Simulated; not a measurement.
# Te2MoH: the cost of one run

Program: an electronic-structure code. Level of theory: DFT PBE+D3(BJ), scalar-relativistic, plane waves, PAW. These are calculated values, not measurements.

5 further runs of the same task are left out: 5 set aside as unsound or not needed.

## 1. The starting structure

The structure is hexagonal, space group P-6m2 (No. 187). The conventional cell has a = 3.505 Å, b = 3.505 Å, c = 20.733 Å, α = 90.00°, β = 90.00°, γ = 120.00°. Mo (site symmetry -6m2) has 6 Te at 2.72 Å as nearest neighbours. Te (site symmetry 3m) has 3 Mo at 2.72 Å as nearest neighbours.

Coordinates:

```cif
data_structure
_symmetry_space_group_name_H-M 'P-6m2'
_symmetry_Int_Tables_number 187
_cell_length_a 3.5046
_cell_length_b 3.5046
_cell_length_c 20.7332
_cell_angle_alpha 90.000
_cell_angle_beta 90.000
_cell_angle_gamma 120.000
_cell_volume 220.53
loop_
_atom_site_label
_atom_site_type_symbol
_atom_site_symmetry_multiplicity
_atom_site_Wyckoff_symbol
_atom_site_fract_x
_atom_site_fract_y
_atom_site_fract_z
_atom_site_occupancy
Mo1 Mo 1 a 0.00000 0.00000 0.00000 1
Te1 Te 2 h 0.33333 0.66667 0.08762 1
```

This is the clean substrate in the cell of the map, relaxed beforehand with the same method.

## 2. Plan of the scan

Atoms count from 1 in the order of the input.

H is moved over the surface cell at a fixed height above a rigid substrate; the origin of the map has the adsorbate above Te2; the height is held at 3.10 Å.

- position of H4 along the first surface vector, from above Te2: 6 values from 0.000 to 0.833, periodic
- position of H4 along the second surface vector, from above Te2: 6 values from 0.000 to 0.833, periodic

Nothing else is relaxed. Points are written as (first, second).

The two vectors of the plane (Å): (3.505, 0.000, 0.000); (-1.752, 3.035, 0.000).

## 3. Grid point (0/6, 0/6) of the map's two axes

The cell repeats along c, and a dipole correction in the vacuum removes the field between the copies.

Contents of input.yaml:

```yaml
crystal:
  lattice:
    - [3.5045967039, 0.0, 0.0]
    - [-1.7522983519, 3.0350697756, 0.0]
    - [0.0, 0.0, 20.7332153152]
  atoms:
    - { symbol: Mo, position: [0.0, 0.0, 0.2805453746] }
    - { symbol: Te, position: [0.3333333333, 0.6666666667, 0.368163606] }
    - { symbol: Te, position: [0.3333333333, 0.6666666667, 0.1929271432] }
    - { symbol: H, position: [0.3333333333, 0.6666666667, 0.517682142], spin: 1.0 }
basis:
  ecutwfc: 420
kpoints:
  mp_grid: { grid: [9, 9, 1] }
hamiltonian:
  xc: pbe
  pseudopotentials: { kind: paw, paw: { folder: soft_1 } }
  dispersion: d3bj
scf:
  occupations: { method: gaussian, width: 0.05 }
output:
  forces: true
  eigenvalues: true
  populations: true
  write_density: true
  write_potential: true
  elf: true
  volumetric_format: npy
magnetization:
  spin_polarized: true
efield:
  axis: 3
  dipole_correction: true
  ramp_width: 0.04
```

Run with:

```bash
$ dft run input.yaml --threads 1 --pin off --max-ram 3072MiB --backend cpu --events-out ev --progress --plain --runs-dir out
```

Q: Estimate wall time and peak memory on 1 thread of Arm Neoverse V2, shared host.

About 17 s, with a peak of 0.46 GiB.
